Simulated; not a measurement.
# CaPd2Ge2: the cost of one run

Computed with an electronic-structure code (DFT PBE, scalar-relativistic, plane waves, PAW, unless a step's input says otherwise).

### Step 1. Starting point

It takes space group I4/mmm (No. 139, tetragonal). The conventional cell has a = 4.309 Å, b = 4.309 Å, c = 10.112 Å, α = 90.00°, β = 90.00°, γ = 90.00°. Ca (site symmetry 4/mmm) is surrounded by 8 Ge at 3.29 Å and 8 Pd at 3.32 Å. Around Ge (site symmetry 4mm) lie 1 Ge at 2.50 Å and 4 Pd at 2.50 Å. Around Pd (site symmetry -4m2) lie 4 Ge at 2.50 Å.

As a file:

```
CELL_PARAMETERS angstrom
-2.15458 2.15458 5.05605
2.15458 -2.15458 5.05605
2.15458 2.15458 -5.05605
ATOMIC_POSITIONS crystal
Ca 0.00000 0.00000 0.00000
Ge 0.37621 0.37621 0.00000
Ge 0.62379 0.62379 0.00000
Pd 0.75000 0.25000 0.50000
Pd 0.25000 0.75000 0.50000
```

### Step 2. Full relaxation

Contents of input.yaml:

```yaml
crystal:
  lattice:
    - [-2.1545804327, 2.1545804327, 5.0560525547]
    - [2.1545804327, -2.1545804327, 5.0560525547]
    - [2.1545804327, 2.1545804327, -5.0560525547]
  atoms:
    - { symbol: Ca, position: [0.0, 0.0, 0.0] }
    - { symbol: Ge, position: [0.3762142, 0.3762142, 0.0] }
    - { symbol: Ge, position: [0.6237858, 0.6237858, 0.0] }
    - { symbol: Pd, position: [0.75, 0.25, 0.5] }
    - { symbol: Pd, position: [0.25, 0.75, 0.5] }
basis:
  ecutwfc: 420
  ecutrho_ratio: 4
kpoints:
  mp_grid: { grid: [14, 14, 14] }
hamiltonian:
  xc: pbe
scf:
  occupations: { method: gaussian, width: 0.05 }
output:
  forces: true
  stress: true
  eigenvalues: true
relax:
  f_tol: 0.01
  max_steps: 60
  cell: { stress_tol: 0.04 }
```

On the command line:

```
> dft run input.yaml --threads 2 --pin off --max-ram 5120MiB --backend cpu --events-out ev --progress --plain --runs-dir out
```

Q: Estimate wall time and peak memory on 2 threads of Intel Xeon at 2.50GHz (Skylake/Cascade Lake), shared host.

About 8.2 min, with a peak of 0.99 GiB.
